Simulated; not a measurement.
# Na2Pd: properties of a relaxed candidate, part 3 of 3

The task, for Na2Pd: measure the bulk modulus from energies at several volumes.

DFT PBE, scalar-relativistic, plane waves, PAW. Earlier steps stand in the parts before.

### 8 Point at V/V0 = 1.10

Contents of input.yaml:

```yaml
crystal:
  lattice:
    - [3.2306420219, 0.0, 0.0]
    - [-1.615321011, 2.7978180615, 0.0]
    - [0.0, 0.0, 8.2289932656]
  atoms:
    - { symbol: Na, position: [0.3333333333, 0.6666666667, 0.2800709048] }
    - { symbol: Na, position: [0.6666666667, 0.3333333333, 0.7199290952] }
    - { symbol: Pd, position: [0.0, 0.0, 0.0] }
basis:
  ecutwfc: 420
kpoints:
  mp_grid: { grid: [18, 18, 6] }
hamiltonian:
  xc: pbe
scf:
  occupations: { method: gaussian, width: 0.1 }
output:
  forces: true
  stress: true
  eigenvalues: true
relax:
  adjacent_minimum: "off"
  f_tol: 0.01
  max_steps: 30
  cell: { stress_tol: 0.1, fix: [volume] }
```

Run with:

```sh
> dft run input.yaml --threads 1 --pin off --max-ram 3072MiB --backend cpu --events-out ev --progress --plain --runs-dir out
```

What it wrote:

```text
Warning: RAYON_NUM_THREADS=1 ignored (pool sized by the plan → 1); use --threads N
Engine: dft, aarch64-unknown-linux-gnu
Pseudopotentials: kind: paw
Pseudopotential: Na, paw, valence charge 9, recommended cutoff 420 eV (normal), Na.paw
Pseudopotential: Pd, paw, valence charge 18, recommended cutoff 420 eV (normal), Pd.paw
Functional definition: PBE
  parameter kappa = 0.804
  parameter beta = 0.06672455060314922
  exchange = pbe_x(kappa = kappa, mu = beta*pi^2/3)
  correlation = pbe_c(beta = beta)
Crystal: 3 atoms, lattice volume = 74.380 Å³
Basis set: ecut = 420 eV, 1467 PW (Γ), exchange–correlation on 48×48×120 points (8 copies of the dense FFT grid, shifted against one another)
Bands: 22, of which v1, the nominal top of the filled ones, is band 18 counted from 1 (17 counted from 0)
Symmetry: 12 space group operations
Space group: P-3m1 (ITA 164), of the structure as read, at distance tolerance 4.2e-5 Å
k-points: 202 of 1944
Non-local potential: Na, projectors of the file, l = 0: 3, l = 1: 2, l = 2: 1
Non-local potential: Pd, projectors of the file, l = 0: 2, l = 1: 2, l = 2: 2, l = 3: 1
PAW form: soft (Blöchl's): semilocal exchange-correlation on the pseudo side does not see the compensation charge
PAW one-centre angular grid: Na, 110 points (default); XC on 64 Gauss nodes
PAW one-centre angular grid: Pd, 590 points (default); XC on 64 Gauss nodes
Initial density: superposition of atomic densities (neutral atoms: chi_scale 0, normalization atom), corrected by the library's trained network
Initial wavefunctions: pseudopotential atomic-orbital guess
Functional: x = pbe(κ = 0.804, μ = 0.2195149727645171), c = pbe(β = 0.06672455060314922)
SCF iter   1: F=—  HF=-9945.530311 eV  |F-HF|=—  |Δ(HF+E_count)|=         —  Δρ=5.88e-3  dr2=3.88e-2  ethr=1.77e-3  ⟨swp⟩=4.8  Hψ=17945  notcnv=0
preconditioner: auto → Kerker (q_TF=auto, 2.417 Å⁻¹)  [metal: Δε(μ)=0.013 eV  Ē_g=5.189 eV  σ=0.100 eV  W_gap=0.07  n_scr=24 (ndim 8)  ℏωp=14.9 eV  f_vac=0.000  D(μ)=1.23/eV (n_scr^D=4)]
SCF iter   2: F=—  HF=-9945.526736 eV  |F-HF|=—  |Δ(HF+E_count)|=   3.58e-3  Δρ=2.34e-3  dr2=8.06e-3  ethr=1.08e-4  ⟨swp⟩=1.0  Hψ=6062  notcnv=0
SCF iter   3: F=—  HF=-9945.525960 eV  |F-HF|=—  |Δ(HF+E_count)|=   7.75e-4  Δρ=5.70e-4  dr2=8.92e-4  ethr=2.24e-5  ⟨swp⟩=1.3  Hψ=4436  notcnv=0
SCF iter   4: F=—  HF=-9945.525890 eV  |F-HF|=—  |Δ(HF+E_count)|=   6.98e-5  Δρ=1.61e-4  dr2=6.45e-5  ethr=2.48e-6  ⟨swp⟩=1.2  Hψ=4425  notcnv=0
SCF iter   5: F=—  HF=-9945.525882 eV  |F-HF|=—  |Δ(HF+E_count)|=   8.13e-6  Δρ=4.29e-5  dr2=6.03e-6  ethr=1.79e-7  ⟨swp⟩=1.1  Hψ=4400  notcnv=0
SCF iter   6: F=—  HF=-9945.525882 eV  |F-HF|=—  |Δ(HF+E_count)|=   5.18e-7  Δρ=2.01e-5  dr2=3.83e-7  ethr=1.68e-8  ⟨swp⟩=2.1  Hψ=6726  notcnv=0
SCF iter   7: F=-9945.525882 eV  HF=-9945.525882 eV  |F-HF|=1.65e-8  |Δ(HF+E_count)|=   4.83e-8  Δρ=6.89e-6  dr2=5.88e-8  ethr=2.78e-10  ⟨swp⟩=5.6  Hψ=18007  notcnv=0
SCF 1 converged in 7 iterations: F = -9945.525882 eV  dr2 = 5.88e-8
relax step   1: F+E_penalty+E_count = -9945.52588178 eV  Δ(F+E_penalty+E_count) = +0.000e0 eV  max|allowed force component| = 7.971e-2 eV/Å  Δτ_max = 0.0000 Å  P = -1.790 GPa  Ω = 74.380 Å³  fix = [volume]  reactions: volume -1.790 GPa  (7 SCF iters, dr2 threshold 1.00e-7 eV, accepted)
Initial density: handed on by an earlier stage of this run
Initial wavefunctions: those handed on with the density
iter 1 solved again at ethr=8.08e-5 eV; its pass at ethr=3.10e-3 eV (dr2=2.91e-2 eV) is discarded
SCF iter   1: F=—  HF=-9945.533851 eV  |F-HF|=—  |Δ(HF+E_count)|=         —  Δρ=3.22e-3  dr2=2.88e-2  ethr=8.08e-5  ⟨swp⟩=1.0  Hψ=19076  notcnv=0
preconditioner: auto → Kerker (q_TF=auto, 2.417 Å⁻¹)  [metal: Δε(μ)=0.001 eV  Ē_g=5.223 eV  σ=0.100 eV  W_gap=0.01  n_scr=24 (ndim 8)  ℏωp=14.9 eV  f_vac=0.000  D(μ)=1.42/eV (n_scr^D=4)]
SCF iter   2: F=—  HF=-9945.531596 eV  |F-HF|=—  |Δ(HF+E_count)|=   2.25e-3  Δρ=1.91e-3  dr2=1.58e-2  ethr=8.01e-5  ⟨swp⟩=1.0  Hψ=4444  notcnv=0
SCF iter   3: F=—  HF=-9945.528961 eV  |F-HF|=—  |Δ(HF+E_count)|=   2.64e-3  Δρ=5.57e-4  dr2=1.50e-3  ethr=4.38e-5  ⟨swp⟩=1.0  Hψ=4445  notcnv=0
SCF iter   4: F=—  HF=-9945.528736 eV  |F-HF|=—  |Δ(HF+E_count)|=   2.25e-4  Δρ=2.73e-4  dr2=9.19e-5  ethr=4.17e-6  ⟨swp⟩=1.0  Hψ=4445  notcnv=0
SCF iter   5: F=—  HF=-9945.528746 eV  |F-HF|=—  |Δ(HF+E_count)|=   9.69e-6  Δρ=4.98e-5  dr2=2.73e-6  ethr=2.55e-7  ⟨swp⟩=2.1  Hψ=5670  notcnv=0
SCF iter   6: F=—  HF=-9945.528747 eV  |F-HF|=—  |Δ(HF+E_count)|=   6.60e-7  Δρ=1.60e-5  dr2=4.74e-7  ethr=8.33e-10  ⟨swp⟩=5.8  Hψ=17580  notcnv=0
SCF iter   7: F=-9945.528747 eV  HF=-9945.528747 eV  |F-HF|=1.65e-8  |Δ(HF+E_count)|=   4.23e-8  Δρ=5.61e-6  dr2=5.03e-8  ethr=8.33e-10  ⟨swp⟩=3.8  Hψ=13169  notcnv=0
SCF 2 converged in 7 iterations: F = -9945.528747 eV  dr2 = 5.03e-8
relax step   2: F+E_penalty+E_count = -9945.52874661 eV  Δ(F+E_penalty+E_count) = -2.865e-3 eV  max|allowed force component| = 9.273e-3 eV/Å  Δτ_max = 0.0349 Å  P = -1.482 GPa  Ω = 74.380 Å³  energy of the carried Pulay correction = +2.071e-18 eV  fix = [volume]  reactions: volume -1.482 GPa  (7 SCF iters, dr2 threshold 3.00e-7 eV, accepted)
iter 1 solved again at ethr=1.12e-6 eV; its pass at ethr=3.10e-3 eV (dr2=4.01e-4 eV) is discarded
SCF iter   1: F=—  HF=-9945.528897 eV  |F-HF|=—  |Δ(HF+E_count)|=         —  Δρ=3.59e-4  dr2=3.63e-4  ethr=1.12e-6  ⟨swp⟩=2.7  Hψ=21157  notcnv=0
preconditioner: auto → Kerker (q_TF=auto, 2.417 Å⁻¹)  [metal: Δε(μ)=0.005 eV  Ē_g=5.158 eV  σ=0.100 eV  W_gap=0.03  n_scr=24 (ndim 8)  ℏωp=14.9 eV  f_vac=0.000  D(μ)=1.25/eV (n_scr^D=4)]
SCF iter   2: F=—  HF=-9945.528875 eV  |F-HF|=—  |Δ(HF+E_count)|=   2.19e-5  Δρ=1.86e-4  dr2=1.74e-4  ethr=1.01e-6  ⟨swp⟩=1.0  Hψ=4444  notcnv=0
SCF iter   3: F=—  HF=-9945.528850 eV  |F-HF|=—  |Δ(HF+E_count)|=   2.52e-5  Δρ=7.97e-5  dr2=3.51e-5  ethr=4.84e-7  ⟨swp⟩=1.0  Hψ=4444  notcnv=0
SCF iter   4: F=—  HF=-9945.528870 eV  |F-HF|=—  |Δ(HF+E_count)|=   1.99e-5  Δρ=4.02e-5  dr2=2.25e-6  ethr=9.74e-8  ⟨swp⟩=1.0  Hψ=4445  notcnv=0
SCF iter   5: F=—  HF=-9945.528869 eV  |F-HF|=—  |Δ(HF+E_count)|=   5.35e-7  Δρ=8.58e-6  dr2=6.74e-8  ethr=6.25e-9  ⟨swp⟩=2.0  Hψ=5513  notcnv=0
SCF iter   6: F=-9945.528869 eV  HF=-9945.528869 eV  |F-HF|=4.33e-9  |Δ(HF+E_count)|=   3.56e-9  Δρ=2.42e-6  dr2=8.57e-9  ethr=1.05e-10  ⟨swp⟩=3.8  Hψ=13290  notcnv=0
SCF 3 converged in 6 iterations: F = -9945.528869 eV  dr2 = 8.57e-9
relax step   3: F+E_penalty+E_count = -9945.52886937 eV  Δ(F+E_penalty+E_count) = -1.228e-4 eV  max|allowed force component| = 1.092e-3 eV/Å  Δτ_max = 0.0025 Å  P = -1.446 GPa  Ω = 74.380 Å³  energy of the carried Pulay correction = +1.864e-17 eV  fix = [volume]  reactions: volume -1.446 GPa  (6 SCF iters, dr2 threshold 3.79e-8 eV, accepted)
Initial wavefunctions: pseudopotential atomic-orbital guess (no wavefunctions were taken with the density)
iter 1 solved again at ethr=1.26e-8 eV; its pass at ethr=3.10e-3 eV (dr2=4.52e-6 eV) is discarded
SCF iter   1: F=—  HF=-9945.528844 eV  |F-HF|=—  |Δ(HF+E_count)|=         —  Δρ=2.05e-6  dr2=5.06e-9  ethr=1.26e-8  ⟨swp⟩=4.2  Hψ=30365  notcnv=0
preconditioner: auto → Kerker (q_TF=auto, 2.417 Å⁻¹)  [metal: Δε(μ)=0.005 eV  Ē_g=5.149 eV  σ=0.100 eV  W_gap=0.03  n_scr=24 (ndim 8)  ℏωp=14.9 eV  f_vac=0.000  D(μ)=1.23/eV (n_scr^D=4)]
SCF iter   2: F=—  HF=-9945.528871 eV  |F-HF|=—  |Δ(HF+E_count)|=   2.64e-5  Δρ=1.93e-6  dr2=5.73e-9  ethr=1.41e-11  ⟨swp⟩=2.0  Hψ=8127  notcnv=0
SCF iter   3: F=—  HF=-9945.528871 eV  |F-HF|=—  |Δ(HF+E_count)|=  2.33e-10  Δρ=1.33e-6  dr2=3.40e-9  ethr=1.41e-11  ⟨swp⟩=1.0  Hψ=4444  notcnv=0
SCF iter   4: F=—  HF=-9945.528871 eV  |F-HF|=—  |Δ(HF+E_count)|=  3.87e-10  Δρ=9.97e-7  dr2=1.36e-9  ethr=9.45e-12  ⟨swp⟩=2.0  Hψ=5554  notcnv=0
SCF iter   5: F=—  HF=-9945.528871 eV  |F-HF|=—  |Δ(HF+E_count)|=  6.73e-11  Δρ=8.03e-7  dr2=8.19e-10  ethr=3.79e-12  ⟨swp⟩=1.0  Hψ=4444  notcnv=0
SCF iter   6: F=-9945.528871 eV  HF=-9945.528871 eV  |F-HF|=6.37e-11  |Δ(HF+E_count)|=  2.73e-11  Δρ=2.63e-7  dr2=8.22e-11  ethr=1.00e-12  ⟨swp⟩=3.0  Hψ=14342  notcnv=0
SCF 4 converged in 6 iterations: F = -9945.528871 eV  dr2 = 8.22e-11
relax step   4: F+E_penalty+E_count = -9945.52887060 eV  Δ(F+E_penalty+E_count) = -1.232e-6 eV  max|allowed force component| = 1.091e-3 eV/Å  Δτ_max = 0.0000 Å  P = -1.446 GPa  Ω = 74.380 Å³  fix = [volume]  reactions: volume -1.446 GPa  stress off target by 6.63e-2 GPa on what of the cell is left free  SCF on the basis re-selected at this cell (its energy is not comparable with the rows above)  (6 SCF iters)
basis re-selected at this cell: Δ(F+E_penalty+E_count) = -1.232e-6 eV, ΔP = -0.000 GPa vs the last step (what re-selecting the basis moved, of the pressure what is left beyond the Pulay correction that the steps carried, after the strain that the cell walked since its last selection, with what the two solves' SCF thresholds leave and, on support functions, any second-order correction that the steps lacked; it is no measure of the basis error at this ecutwfc). This SCF's stress stands 6.63e-2 GPa from its target on what of the cell is left free (relax.cell.stress_tol is 1.00e-1 GPa) and its largest allowed force component is 1.09e-3 eV/Å (relax.f_tol is 1.00e-2 eV/Å): within both
SCF converged after 6 iterations
Free energy (F): -9945.528871 eV
Harris-Foulkes:  -9945.528871 eV  (|F-HF|=6.37e-11)
Internal energy: -9945.522708 eV  (E = F + TS)
E sigma→0 (E₀):  -9945.525790 eV
Entropy (-TS):   -0.006162 eV (-2.054 meV/atom)
Fermi energy:    5.746191 eV
--- Per-component energies (eV) ---
  E_band       = -778.045462
  E_kinetic    = 756.246516
  E_local      = -6651.248744  (includes V_loc(G=0)·N_el)
  E_nonlocal   = 449.161765
  E_hartree    = 2694.446319
  E_xc         = -245.180528
  E_vxc        = -309.707820  (∫ρ·V_xc dr)
  E_paw        = -4277.919982  (= ΣΔE_a)
  E_vpaw       = -411.389236  (= ΣTr[D̂ρ^β])
  E_aug_tail   = 0.000131  (compensation charges beyond the density's cutoff)
  E_ewald      = -2671.028186
  E_smearing   = -0.006162  (= −TS)
  E_closure    = -0.000000  (closes the sum)
  Σ components = -9945.528871   (vs F -9945.528871, Δ=0.00e0)
--- Forces (eV/Å), atoms counted from 1 ---
  atom   1  Na    -0.00000000     0.00000000    -0.00109098
  atom   2  Na     0.00000000    -0.00000000     0.00109098
  atom   3  Pd     0.00000000    -0.00000000     0.00000000
  max |Σ_I F_I| component: 1.16e-18 eV/Å
--- Stress (GPa, compression-positive) ---
       -1.412785      -0.000000       0.000000
       -0.000000      -1.412785       0.000000
        0.000000       0.000000      -1.512232
  P = ⅓ Tr σ = -1.4459 GPa (-14.459 kbar)
--- Band table (eV; the first three rows and the last of 202) ---
  k-point 0: bands = ["-77.5376", "-46.7654", "-46.7654", "-43.3329", "-43.2475", "-43.2475", "-18.6622", "-18.6562", "-18.6562", "-18.6557", "-18.6557", "-18.6515", "1.4328", "3.0192", "4.1114", "4.1114", "4.2795", "4.5917", "4.6751", "4.6751", "10.4225", "11.9808"]
  k-point 1: bands = ["-77.5376", "-46.7655", "-46.7653", "-43.3329", "-43.2475", "-43.2475", "-18.6617", "-18.6561", "-18.6561", "-18.6557", "-18.6557", "-18.6520", "1.4708", "2.9995", "3.7887", "4.1114", "4.1114", "4.6751", "4.6751", "5.2418", "9.6601", "12.8070"]
  k-point 2: bands = ["-77.5376", "-46.7656", "-46.7652", "-43.3329", "-43.2475", "-43.2475", "-18.6604", "-18.6561", "-18.6561", "-18.6558", "-18.6558", "-18.6534", "1.5592", "2.9206", "3.4104", "4.1114", "4.1114", "4.6751", "4.6751", "6.1213", "8.5367", "14.0879"]
  k-point 201: bands = ["-77.5337", "-46.7549", "-46.7549", "-43.3268", "-43.2827", "-43.2827", "-18.7366", "-18.7363", "-18.7356", "-18.7356", "-18.6362", "-18.6362", "3.7882", "3.7882", "4.0158", "4.0158", "4.1122", "8.5473", "8.8584", "9.1466", "9.1466", "10.1738"]
--- Relaxed structure (3 steps of the walk, 3 accepted, 1 SCFs on fresh bases) ---
  F+E_penalty+E_count = -9945.52887060 eV   max|allowed force component| = 1.091e-3 eV/Å   (the final SCF, on the basis selected at the relaxed cell)
  cell:  # Å, volume = 74.3798 Å³
    - [3.229999362438366, 2.8861774581799834e-11, 1.1893955042882131e-20]
    - [-1.6149996812441778, 2.797261502064734, -5.946977521513239e-20]
    - [3.0295921148264364e-20, -1.5742222406722587e-19, 8.232268168101765]
  atoms:
    - { symbol: Na, position: [0.3333333333333333, 0.6666666666666667, 0.2755276609204394] }
    - { symbol: Na, position: [0.6666666666666665, 0.33333333333333337, 0.7244723390795608] }
    - { symbol: Pd, position: [-2.0565829806408387e-34, -1.2142056255868704e-34, -2.8107504283722337e-19] }
```

Wall time 55 s (1 thread of Arm Neoverse V1, shared host); peak memory 0.53 GiB.

Relaxation path:

```csv
step,E - E(step 1) (eV/cell),largest force component (eV/Å),pressure (GPa),volume (Å³)
1,0.0000,0.0797,-1.79,74.38
2,-0.0029,0.0093,-1.48,74.38
3,-0.0030,0.0011,-1.45,74.38
4,-0.0030,0.0011,-1.45,74.38
```

Step 1 is the start. Step 4 repeats the geometry before it on a plane-wave basis chosen anew for that cell, so its energy need not be comparable with the rows above.

|  | before | after | change |
| --- | --- | --- | --- |
| a (Å) | 3.231 | 3.230 | 0.0 % |
| b (Å) | 3.231 | 3.230 | 0.0 % |
| c (Å) | 8.229 | 8.232 | 0.0 % |
| volume (Å³/atom) | 24.79 | 24.79 | 0.0 % |
| shortest distance (Å) | 2.965 | 2.936 | -1.0 % |
| space group (0.01 Å) | P-3m1 | P-3m1 | same |

Forces and stress were held to the start's 12 operations: a distortion of lower symmetry was not tested.

### 9 Fit of the equation of state

| volume (Å³/atom) | energy above the lowest point (meV/atom) | pressure (GPa) | gap on the mesh (eV) |
| --- | --- | --- | --- |
| 20.511 | 14.1 | 2.47 | 0.00 |
| 21.187 | 5.8 | 1.47 | 0.00 |
| 21.863 | 1.4 | 0.66 | 0.00 |
| 22.539 | 0.0 | 0.00 | 0.00 |
| 23.216 | 1.2 | -0.54 | 0.00 |
| 23.892 | 4.5 | -1.00 | 0.00 |
| 24.793 | 11.6 | -1.45 | 0.00 |

### 10 Results

The summary covers parts 1 to 3.

| quantity | value |
| --- | --- |
| equilibrium volume of the fit | 22.53 Å³/atom |
| bulk modulus | 20 GPa |
| its pressure derivative | 5.7 |

**Reading.** The fit puts the minimum at 22.53 Å³/atom with B = 20 GPa and B' = 5.7.
